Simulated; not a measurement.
# Re2B3: a trial structure relaxed, part 2 of 2

Aim: relax Re2B3 from this start, tetradymite type (R-3m, No. 166), and see where it ends.

DFT PBE, scalar-relativistic, plane waves, PAW. Earlier steps stand in the parts before.

### 4 Relaxing cell and atoms

File input.yaml:

```yaml
crystal:
  lattice:
    - [1.5444208655, 0.8916718024, 5.7649406465]
    - [-1.5444208655, 0.8916718024, 5.7649406465]
    - [0.0, -1.7833436048, 5.7649406465]
  atoms:
    - { symbol: Re, position: [0.4141252856, 0.4141252856, 0.4141252856] }
    - { symbol: Re, position: [0.5858747144, 0.5858747144, 0.5858747144] }
    - { symbol: B, position: [0.0, 0.0, 0.0] }
    - { symbol: B, position: [0.1613627571, 0.1613627571, 0.1613627571] }
    - { symbol: B, position: [0.8386372429, 0.8386372429, 0.8386372429] }
basis:
  ecutwfc: 420
kpoints:
  mp_grid: { grid: [12, 12, 12] }
hamiltonian:
  xc: pbe
scf:
  occupations: { method: gaussian, width: 0.1 }
output:
  forces: true
  stress: true
  eigenvalues: true
relax:
  adjacent_minimum: "off"
  f_tol: 0.01
  max_steps: 80
  cell: { stress_tol: 0.05 }
```

Run with:

```sh
> dft run input.yaml --threads 1 --pin off --max-ram 2560MiB --backend cpu --events-out ev --progress --plain --runs-dir out
```

Standard output:

```text
Warning: RAYON_NUM_THREADS=1 ignored (pool sized by the plan → 1); use --threads N
basis.fft_grid_basis auto: the FFT boxes are laid along the combinations [[1, 0, -1], [0, 1, -1], [0, 0, 1]] of the cell's own vectors, 3.089, 3.089 and 6.034 Å long. The dense box has 24×24×45 points. Along the cell's own vectors, as sized, it would have 45×45×45, 3.52 times as many. Of the 12 symmetry operations that the crystal satisfies within crystal.symmetry.tolerance (time reversal apart; of a slab, those that keep its plane) the dense box along the cell's own vectors carries 12, and the one as laid loses 8 of those. basis.fft_grid_basis: typed keeps the cell's own vectors: state it where this run's energies or levels are differenced outside the engine with another run's, or held beside a run that keeps those vectors.
Engine: dft, x86_64-unknown-linux-gnu
Pseudopotentials: kind: paw
Pseudopotential: Re, paw, valence charge 15, recommended cutoff 420 eV (normal), Re.paw
Pseudopotential: B, paw, valence charge 3, recommended cutoff 420 eV (normal), B.paw
Functional definition: PBE
  parameter kappa = 0.804
  parameter beta = 0.06672455060314922
  exchange = pbe_x(kappa = kappa, mu = beta*pi^2/3)
  correlation = pbe_c(beta = beta)
Crystal: 5 atoms, lattice volume = 47.634 Å³
Basis set: ecut = 420 eV, 937 PW (Γ), FFT grids on a1−a3, a2−a3, a3, exchange–correlation on 48×48×90 points (8 copies of the dense FFT grid, shifted against one another)
Bands: 25, of which v1, the nominal top of the filled ones, is band 20 counted from 1 (19 counted from 0)
Symmetry: 12 space group operations
Space group: R-3m (ITA 166), of the structure as read, at distance tolerance 3.6e-5 Å
k-points: 189 of 1728
Non-local potential: Re, projectors of the file, l = 0: 3, l = 1: 2, l = 2: 2, l = 3: 1
Non-local potential: B, projectors of the file, l = 0: 2, l = 1: 2, l = 2: 1
PAW form: soft (Blöchl's): semilocal exchange-correlation on the pseudo side does not see the compensation charge
PAW one-centre angular grid: Re, 590 points (default); XC on 64 Gauss nodes
PAW one-centre angular grid: B, 110 points (default); XC on 64 Gauss nodes
Initial density: superposition of atomic densities (neutral atoms: chi_scale 0, normalization atom), corrected by the library's trained network
Initial wavefunctions: pseudopotential atomic-orbital guess
Functional: x = pbe(κ = 0.804, μ = 0.2195149727645171), c = pbe(β = 0.06672455060314922)
SCF iter   1: F=—  HF=-22203.312709 eV  |F-HF|=—  |Δ(HF+E_count)|=         —  Δρ=9.51e-3  dr2=4.94e-2  ethr=1.77e-3  ⟨swp⟩=5.6  Hψ=20666  notcnv=0
preconditioner: auto → Kerker (q_TF=auto, 2.639 Å⁻¹)  [metal: Δε(μ)=0.003 eV  Ē_g=8.222 eV  σ=0.100 eV  W_gap=0.02  n_scr=16 (ndim 8)  ℏωp=25.8 eV  f_vac=0.000  D(μ)=1.28/eV (n_scr^D=4)]
SCF iter   2: F=—  HF=-22203.308475 eV  |F-HF|=—  |Δ(HF+E_count)|=   4.23e-3  Δρ=5.14e-3  dr2=1.60e-2  ethr=1.27e-4  ⟨swp⟩=1.0  Hψ=6237  notcnv=0  defer=1
SCF iter   3: F=—  HF=-22203.306849 eV  |F-HF|=—  |Δ(HF+E_count)|=   1.63e-3  Δρ=5.55e-4  dr2=3.75e-4  ethr=4.09e-5  ⟨swp⟩=2.0  Hψ=6063  notcnv=0  defer=1
SCF iter   4: F=—  HF=-22203.306791 eV  |F-HF|=—  |Δ(HF+E_count)|=   5.82e-5  Δρ=1.11e-4  dr2=5.93e-6  ethr=9.62e-7  ⟨swp⟩=2.0  Hψ=6210  notcnv=0  defer=1
SCF iter   5: F=—  HF=-22203.306788 eV  |F-HF|=—  |Δ(HF+E_count)|=   3.15e-6  Δρ=2.80e-5  dr2=7.83e-7  ethr=1.52e-8  ⟨swp⟩=2.1  Hψ=6267  notcnv=0  defer=1
SCF iter   6: F=-22203.306788 eV  HF=-22203.306788 eV  |F-HF|=1.56e-9  |Δ(HF+E_count)|=   1.42e-7  Δρ=4.52e-6  dr2=8.27e-9  ethr=2.56e-10  ⟨swp⟩=6.4  Hψ=20779  notcnv=0
SCF 1 converged in 6 iterations: F = -22203.306788 eV  dr2 = 8.27e-9
relax step   1: F+E_penalty+E_count = -22203.30678774 eV  Δ(F+E_penalty+E_count) = +0.000e0 eV  max|allowed force component| = 2.368e-1 eV/Å  Δτ_max = 0.0000 Å  P = +0.122 GPa  Ω = 47.634 Å³  (6 SCF iters, dr2 threshold 1.00e-7 eV, accepted)
Crystal: 5 atoms, lattice volume = 47.635 Å³
Basis set: ecut = 420 eV, 943 PW (Γ), FFT grids on a1−a3, a2−a3, a3, exchange–correlation on 48×48×90 points (8 copies of the dense FFT grid, shifted against one another)
Initial density: handed on by an earlier stage of this run
Initial wavefunctions: those handed on with the density
iter 1 solved again at ethr=1.44e-5 eV; its pass at ethr=3.10e-3 eV (dr2=5.62e-3 eV) is discarded
SCF iter   1: F=—  HF=-22203.315861 eV  |F-HF|=—  |Δ(HF+E_count)|=         —  Δρ=1.99e-3  dr2=5.66e-3  ethr=1.44e-5  ⟨swp⟩=1.7  Hψ=23371  notcnv=0
preconditioner: auto → Kerker (q_TF=auto, 2.639 Å⁻¹)  [metal: Δε(μ)=0.006 eV  Ē_g=8.198 eV  σ=0.100 eV  W_gap=0.03  n_scr=16 (ndim 8)  ℏωp=25.8 eV  f_vac=0.000  D(μ)=1.38/eV (n_scr^D=4)]
SCF iter   2: F=—  HF=-22203.315192 eV  |F-HF|=—  |Δ(HF+E_count)|=   6.69e-4  Δρ=1.17e-3  dr2=2.24e-3  ethr=1.44e-5  ⟨swp⟩=1.0  Hψ=4725  notcnv=0
SCF iter   3: F=—  HF=-22203.314746 eV  |F-HF|=—  |Δ(HF+E_count)|=   4.47e-4  Δρ=1.90e-4  dr2=3.70e-5  ethr=5.76e-6  ⟨swp⟩=2.0  Hψ=5933  notcnv=0
SCF iter   4: F=—  HF=-22203.314734 eV  |F-HF|=—  |Δ(HF+E_count)|=   1.19e-5  Δρ=3.45e-5  dr2=5.00e-7  ethr=9.48e-8  ⟨swp⟩=2.0  Hψ=6316  notcnv=0
iter 5 did not close the SCF: its close was put off for the readings that it lacked (scf_convergence_deferred on its scf_iter line)
SCF iter   5: F=-22203.314734 eV  HF=-22203.314734 eV  |F-HF|=7.26e-9  |Δ(HF+E_count)|=   9.75e-8  Δρ=6.80e-6  dr2=2.36e-8  ethr=1.28e-9  ⟨swp⟩=2.0  Hψ=6645  notcnv=0
SCF iter   6: F=-22203.314734 eV  HF=-22203.314734 eV  |F-HF|=4.73e-10  |Δ(HF+E_count)|=   2.63e-9  Δρ=1.39e-6  dr2=1.01e-9  ethr=6.06e-11  ⟨swp⟩=2.4  Hψ=15265  notcnv=0
SCF 2 converged in 6 iterations: F = -22203.314734 eV  dr2 = 1.01e-9
relax step   2: F+E_penalty+E_count = -22203.31473378 eV  Δ(F+E_penalty+E_count) = -7.946e-3 eV  max|allowed force component| = 1.454e-1 eV/Å  Δτ_max = 0.0084 Å  P = -0.208 GPa  Ω = 47.635 Å³  energy of the carried Pulay correction = -1.711e-6 eV  (6 SCF iters, dr2 threshold 5.00e-7 eV, accepted)
Crystal: 5 atoms, lattice volume = 47.336 Å³
Basis set: ecut = 420 eV, 931 PW (Γ), FFT grids on a1−a3, a2−a3, a3, exchange–correlation on 48×48×90 points (8 copies of the dense FFT grid, shifted against one another)
iter 1 solved again at ethr=4.19e-5 eV; its pass at ethr=3.10e-3 eV (dr2=1.63e-2 eV) is discarded
SCF iter   1: F=—  HF=-22203.321676 eV  |F-HF|=—  |Δ(HF+E_count)|=         —  Δρ=3.83e-3  dr2=1.61e-2  ethr=4.19e-5  ⟨swp⟩=1.0  Hψ=23532  notcnv=0
preconditioner: auto → Kerker (q_TF=auto, 2.642 Å⁻¹)  [metal: Δε(μ)=0.012 eV  Ē_g=8.225 eV  σ=0.100 eV  W_gap=0.07  n_scr=16 (ndim 8)  ℏωp=25.9 eV  f_vac=0.000  D(μ)=1.43/eV (n_scr^D=4)]
SCF iter   2: F=—  HF=-22203.319576 eV  |F-HF|=—  |Δ(HF+E_count)|=   2.10e-3  Δρ=2.10e-3  dr2=5.63e-3  ethr=4.12e-5  ⟨swp⟩=1.2  Hψ=4766  notcnv=0
SCF iter   3: F=—  HF=-22203.318473 eV  |F-HF|=—  |Δ(HF+E_count)|=   1.10e-3  Δρ=2.79e-4  dr2=1.28e-4  ethr=1.44e-5  ⟨swp⟩=2.0  Hψ=5963  notcnv=0
SCF iter   4: F=—  HF=-22203.318448 eV  |F-HF|=—  |Δ(HF+E_count)|=   2.51e-5  Δρ=6.66e-5  dr2=2.17e-6  ethr=3.29e-7  ⟨swp⟩=2.0  Hψ=6158  notcnv=0
iter 5 did not close the SCF: its close was put off for the readings that it lacked (scf_convergence_deferred on its scf_iter line)
SCF iter   5: F=-22203.318447 eV  HF=-22203.318448 eV  |F-HF|=6.64e-8  |Δ(HF+E_count)|=   6.28e-7  Δρ=1.04e-5  dr2=1.03e-7  ethr=5.57e-9  ⟨swp⟩=2.0  Hψ=6538  notcnv=0
SCF iter   6: F=-22203.318447 eV  HF=-22203.318447 eV  |F-HF|=3.89e-10  |Δ(HF+E_count)|=   1.37e-8  Δρ=2.25e-6  dr2=1.85e-9  ethr=2.64e-10  ⟨swp⟩=2.6  Hψ=16677  notcnv=0
SCF 3 converged in 6 iterations: F = -22203.318447 eV  dr2 = 1.85e-9
relax step   3: F+E_penalty+E_count = -22203.31844749 eV  Δ(F+E_penalty+E_count) = -3.714e-3 eV  max|allowed force component| = 1.566e-2 eV/Å  Δτ_max = 0.0173 Å  P = +1.342 GPa  Ω = 47.336 Å³  energy of the carried Pulay correction = +4.421e-4 eV  (6 SCF iters, dr2 threshold 5.00e-7 eV, accepted)
[... 11 lines left out ...]
relax step   4: F+E_penalty+E_count = -22203.32523527 eV  Δ(F+E_penalty+E_count) = -6.788e-3 eV  max|allowed force component| = 3.164e-2 eV/Å  Δτ_max = 0.0107 Å  P = +0.578 GPa  Ω = 47.405 Å³  energy of the carried Pulay correction = +3.392e-4 eV  (6 SCF iters, dr2 threshold 5.00e-7 eV, accepted)
[... 11 lines left out ...]
relax step   5: F+E_penalty+E_count = -22203.29923424 eV  Δ(F+E_penalty+E_count) = +2.600e-2 eV  max|allowed force component| = 1.436e-1 eV/Å  Δτ_max = 0.0384 Å  P = +1.928 GPa  Ω = 47.219 Å³  energy of the carried Pulay correction = +6.171e-4 eV  (6 SCF iters, dr2 threshold 5.00e-7 eV, rejected (line search))
[... 12 lines left out ...]
relax step   6: F+E_penalty+E_count = -22203.32653216 eV  Δ(F+E_penalty+E_count) = -1.297e-3 eV  max|allowed force component| = 6.101e-2 eV/Å  Δτ_max = 0.0081 Å  P = -0.482 GPa  Ω = 47.539 Å³  energy of the carried Pulay correction = +1.401e-4 eV  (8 SCF iters, accepted)
[... 12 lines left out ...]
relax step   7: F+E_penalty+E_count = -22203.32703667 eV  Δ(F+E_penalty+E_count) = -5.045e-4 eV  max|allowed force component| = 4.774e-2 eV/Å  Δτ_max = 0.0061 Å  P = +0.244 GPa  Ω = 47.448 Å³  energy of the carried Pulay correction = +2.758e-4 eV  (6 SCF iters, dr2 threshold 5.00e-7 eV, accepted)
[... 12 lines left out ...]
relax step   8: F+E_penalty+E_count = -22203.32713960 eV  Δ(F+E_penalty+E_count) = -1.029e-4 eV  max|allowed force component| = 4.224e-3 eV/Å  Δτ_max = 0.0018 Å  P = -0.016 GPa  Ω = 47.479 Å³  energy of the carried Pulay correction = +2.296e-4 eV  (6 SCF iters, dr2 threshold 2.91e-7 eV, accepted)
Initial wavefunctions: pseudopotential atomic-orbital guess (no wavefunctions were taken with the density)
iter 1 solved again at ethr=7.33e-8 eV; its pass at ethr=3.10e-3 eV (dr2=2.86e-5 eV) is discarded
SCF iter   1: F=—  HF=-22203.327238 eV  |F-HF|=—  |Δ(HF+E_count)|=         —  Δρ=1.32e-4  dr2=9.24e-7  ethr=7.33e-8  ⟨swp⟩=3.8  Hψ=32676  notcnv=0
preconditioner: auto → Kerker (q_TF=auto, 2.640 Å⁻¹)  [metal: Δε(μ)=0.029 eV  Ē_g=8.160 eV  σ=0.100 eV  W_gap=0.16  n_scr=16 (ndim 8)  ℏωp=25.8 eV  f_vac=0.000  D(μ)=1.18/eV (n_scr^D=4)]
SCF iter   2: F=—  HF=-22203.327243 eV  |F-HF|=—  |Δ(HF+E_count)|=   4.97e-6  Δρ=6.97e-5  dr2=2.50e-7  ethr=2.37e-9  ⟨swp⟩=1.9  Hψ=5780  notcnv=0
SCF iter   3: F=—  HF=-22203.327244 eV  |F-HF|=—  |Δ(HF+E_count)|=   7.65e-7  Δρ=3.68e-6  dr2=1.95e-9  ethr=6.41e-10  ⟨swp⟩=2.1  Hψ=6877  notcnv=0
iter 4 did not close the SCF: its close was put off for the readings that it lacked (scf_convergence_deferred on its scf_iter line)
SCF iter   4: F=-22203.327244 eV  HF=-22203.327244 eV  |F-HF|=1.46e-11  |Δ(HF+E_count)|=  8.37e-10  Δρ=2.54e-7  dr2=1.86e-11  ethr=5.01e-12  ⟨swp⟩=2.5  Hψ=8368  notcnv=0
iter 5 did not close the SCF: its close was put off for the readings that it lacked (scf_convergence_deferred on its scf_iter line)
SCF iter   5: F=-22203.327244 eV  HF=-22203.327244 eV  |F-HF|=3.64e-12  |Δ(HF+E_count)|=  2.18e-11  Δρ=5.35e-8  dr2=1.51e-12  ethr=1.00e-12  ⟨swp⟩=1.0  Hψ=4725  notcnv=0
iter 6 did not close the SCF: its close was put off for the readings that it lacked (scf_convergence_deferred on its scf_iter line)
SCF iter   6: F=-22203.327244 eV  HF=-22203.327244 eV  |F-HF|=7.28e-12  |Δ(HF+E_count)|=  1.09e-11  Δρ=8.00e-9  dr2=9.13e-14  ethr=1.00e-12  ⟨swp⟩=1.0  Hψ=4725  notcnv=0
iter 7 did not close the SCF: its close was put off for the readings that it lacked (scf_convergence_deferred on its scf_iter line)
SCF iter   7: F=-22203.327244 eV  HF=-22203.327244 eV  |F-HF|=7.28e-12  |Δ(HF+E_count)|=  1.46e-11  Δρ=2.05e-9  dr2=2.59e-15  ethr=1.00e-12  ⟨swp⟩=1.0  Hψ=4725  notcnv=0
SCF iter   8: F=-22203.327244 eV  HF=-22203.327244 eV  |F-HF|=1.09e-11  |Δ(HF+E_count)|=  1.46e-11  Δρ=3.19e-10  dr2=7.04e-17  ethr=1.00e-12  ⟨swp⟩=1.2  Hψ=10597  notcnv=0
SCF 9 converged in 8 iterations: F = -22203.327244 eV  dr2 = 7.04e-17
relax step   9: F+E_penalty+E_count = -22203.32724353 eV  Δ(F+E_penalty+E_count) = -1.039e-4 eV  max|allowed force component| = 4.083e-3 eV/Å  Δτ_max = 0.0000 Å  P = -0.013 GPa  Ω = 47.479 Å³  stress off target by 3.71e-2 GPa  SCF on the basis re-selected at this cell (its energy is not comparable with the rows above)  (8 SCF iters)
basis re-selected at this cell: Δ(F+E_penalty+E_count) = -1.039e-4 eV, ΔP = +0.003 GPa vs the last step (what re-selecting the basis moved, of the pressure what is left beyond the Pulay correction that the steps carried, after the strain that the cell walked since its last selection, with what the two solves' SCF thresholds leave and, on support functions, any second-order correction that the steps lacked; it is no measure of the basis error at this ecutwfc). This SCF's stress stands 3.71e-2 GPa from its target on what of the cell is left free (relax.cell.stress_tol is 5.00e-2 GPa) and its largest allowed force component is 4.08e-3 eV/Å (relax.f_tol is 1.00e-2 eV/Å): within both
SCF converged after 8 iterations
Free energy (F): -22203.327244 eV
Harris-Foulkes:  -22203.327244 eV  (|F-HF|=1.09e-11)
Internal energy: -22203.321357 eV  (E = F + TS)
E sigma→0 (E₀):  -22203.324300 eV
Entropy (-TS):   -0.005887 eV (-1.177 meV/atom)
Fermi energy:    20.850996 eV
--- Per-component energies (eV) ---
  E_band       = -162.915922
  E_kinetic    = 1235.298290
  E_local      = -1871.494245  (includes V_loc(G=0)·N_el)
  E_nonlocal   = 132.566264
  E_hartree    = 679.941145
  E_xc         = -905.907368
  E_vxc        = -724.987863  (∫ρ·V_xc dr)
  E_paw        = -17554.119421  (= ΣΔE_a)
  E_vpaw       = -294.180492  (= ΣTr[D̂ρ^β])
  E_aug_tail   = -0.000166  (compensation charges beyond the density's cutoff)
  E_ewald      = -3919.605856
  E_smearing   = -0.005887  (= −TS)
  E_closure    = 0.000000  (closes the sum)
  Σ components = -22203.327244   (vs F -22203.327244, Δ=0.00e0)
--- Forces (eV/Å), atoms counted from 1 ---
  atom   1  Re    -0.00000000    -0.00000000    -0.00386506
  atom   2  Re     0.00000000     0.00000000     0.00386506
  atom   3  B      0.00000000     0.00000000    -0.00000000
  atom   4  B     -0.00000000     0.00000000     0.00408350
  atom   5  B      0.00000000    -0.00000000    -0.00408350
  max |Σ_I F_I| component: 9.25e-18 eV/Å
--- Stress (GPa, compression-positive) ---
       -0.037070       0.000000      -0.000000
        0.000000      -0.037070       0.000000
       -0.000000       0.000000       0.034941
  P = ⅓ Tr σ = -0.0131 GPa (-0.131 kbar)
--- Band table (eV; the first three rows and the last of 189) ---
  k-point 0: bands = ["-60.0550", "-60.0467", "-22.2352", "-22.0111", "-21.8086", "-21.8086", "-21.8080", "-21.8080", "5.2999", "10.5519", "10.8557", "15.7807", "15.7807", "15.8324", "16.8774", "16.8774", "18.3403", "18.3403", "18.6489", "19.8106", "19.8106", "21.5466", "21.5466", "22.3111", "25.3702"]
  k-point 1: bands = ["-60.0535", "-60.0454", "-22.2289", "-22.0097", "-21.8374", "-21.8308", "-21.8160", "-21.8130", "5.4427", "10.6339", "11.0081", "15.3199", "15.6453", "15.8469", "16.6836", "17.0346", "17.9751", "18.3769", "18.3855", "19.6885", "20.3420", "21.6096", "21.7591", "22.6379", "24.8607"]
  k-point 2: bands = ["-60.0494", "-60.0418", "-22.2114", "-22.0071", "-21.9100", "-21.8972", "-21.8341", "-21.8285", "5.8530", "10.7521", "11.5313", "14.3444", "15.2887", "15.7497", "16.2891", "17.0959", "17.3890", "18.3124", "18.6727", "19.4357", "20.6783", "22.2597", "22.2959", "22.7626", "24.9270"]
  k-point 188: bands = ["-60.0514", "-60.0503", "-22.1246", "-22.1236", "-21.8178", "-21.8178", "-21.7988", "-21.7988", "5.6696", "8.6235", "13.6373", "14.3222", "15.4851", "15.4851", "17.7113", "17.7113", "18.3230", "18.3230", "19.0046", "19.0046", "19.4867", "21.4412", "21.6099", "21.6099", "26.0188"]
--- Relaxed structure (8 steps of the walk, 7 accepted, 1 SCFs on fresh bases) ---
  F+E_penalty+E_count = -22203.32724353 eV   max|allowed force component| = 4.083e-3 eV/Å   (the final SCF, on the basis selected at the relaxed cell)
  cell:  # Å, volume = 47.4790 Å³
    - [1.5194075123046902, 0.8772303362378525, 5.936937095833498]
    - [-1.5194075123046902, 0.8772303362378525, 5.936937095833498]
    - [1.4075126966808948e-33, -1.7544606724757044, 5.936937095833498]
  atoms:
    - { symbol: Re, position: [0.41179601764251245, 0.41179601764251245, 0.4117960176425124] }
    - { symbol: Re, position: [0.5882039823574876, 0.5882039823574876, 0.5882039823574876] }
    - { symbol: B, position: [4.0121221994540053e-20, 4.012122199454011e-20, 4.0121221994540065e-20] }
    - { symbol: B, position: [0.16062042909039065, 0.16062042909039065, 0.16062042909039065] }
    - { symbol: B, position: [0.8393795709096091, 0.8393795709096091, 0.8393795709096091] }
```

Wall time 50 s (1 thread of Intel Xeon 6975P-C (Granite Rapids), shared host); peak memory 0.5 GiB.

The steps of the relaxation:

```csv
step,E - E(step 1) (eV/cell),largest force component (eV/Å),pressure (GPa),volume (Å³)
1,0.0000,0.2368,0.12,47.63
2,-0.0079,0.1454,-0.21,47.64
3,-0.0117,0.0157,1.34,47.34
4,-0.0184,0.0316,0.58,47.41
5,0.0076,0.1436,1.93,47.22
6,-0.0197,0.0610,-0.48,47.54
7,-0.0202,0.0477,0.24,47.45
8,-0.0204,0.0042,-0.02,47.48
9,-0.0205,0.0041,-0.01,47.48
```

Step 1 is the start. Step 9 repeats the geometry before it on a plane-wave basis chosen anew for that cell, so its energy need not be comparable with the rows above. Step 5 was tried and not accepted.

Lengths and angles in the start's conventional setting:

|  | before | after | change |
| --- | --- | --- | --- |
| a (Å) | 3.089 | 3.039 | -1.6 % |
| b (Å) | 3.089 | 3.039 | -1.6 % |
| c (Å) | 17.295 | 17.811 | +3.0 % |
| volume (Å³/atom) | 9.53 | 9.50 | -0.3 % |
| shortest distance (Å) | 1.793 | 1.768 | -1.4 % |
| space group (0.01 Å) | R-3m | R-3m | same |

Forces and stress were held to the start's 12 operations: a distortion of lower symmetry was not tested.

### 5 The same system, input altered

File input.yaml:

```yaml
crystal:
  lattice:
    - [1.5194075123, 0.8772303362, 5.9369370958]
    - [-1.5194075123, 0.8772303362, 5.9369370958]
    - [0.0, -1.7544606725, 5.9369370958]
  atoms:
    - { symbol: Re, position: [0.4117960176, 0.4117960176, 0.4117960176] }
    - { symbol: Re, position: [0.5882039824, 0.5882039824, 0.5882039824] }
    - { symbol: B, position: [0.0, 0.0, 0.0] }
    - { symbol: B, position: [0.1606204291, 0.1606204291, 0.1606204291] }
    - { symbol: B, position: [0.8393795709, 0.8393795709, 0.8393795709] }
basis:
  ecutwfc: 420
  ecutrho_ratio: 0
kpoints:
  mp_grid: { grid: [12, 12, 12] }
hamiltonian:
  xc: pbe
scf:
  occupations: { method: gaussian, width: 0.1 }
  max_iter: 50
output:
  forces: true
  eigenvalues: true
  stress: true
```

Run with:

```sh
> dft run input.yaml --threads 1 --pin off --max-ram 2560MiB --backend cpu --events-out ev --progress --plain --runs-dir out
```

Standard output:

```text
Error: invalid value for `basis.ecutrho_ratio`: must be in [1, 1024]; got 0
```

Run time: 0.05 s. Hardware: 1 thread of Intel Xeon 6975P-C (Granite Rapids), shared host; peak memory 0.079 GiB.

### 6 What went wrong

Nothing was computed: the input was turned down at the start. It says: «invalid value for `basis.ecutrho_ratio`: must be in [1, 1024]; got 0»

In the input, basis.ecutrho_ratio is 0. A value lies outside the range that the key allows.

The cure: delete basis.ecutrho_ratio (the default then holds).

### 7 Results

What follows sums up all 2 parts. Changes of volume or cell count from the first structure of part 1.

Formation energies count from the elements, computed with the same settings in runs not shown here.

```
                          quantity                                                                        value
               cell (conventional)  a = 3.039 Å, b = 3.039 Å, c = 17.811 Å, α = 90.00°, β = 90.00°, γ = 120.00°
                       space group                                                               R-3m (No. 166)
                            volume                                                                 9.50 Å³/atom
                   gap on the mesh                                                                 none (metal)
formation energy from the elements                                                               +0.114 eV/atom
```

**Reading.** The space group stayed R-3m, and from the first guess the volume went from 9.76 to 9.50 Å³/atom. The formation energy of +0.11 eV/atom is positive, so the elements lie lower than this structure; another structure of the compound can lie lower. The runs treat Re without spin-orbit coupling.
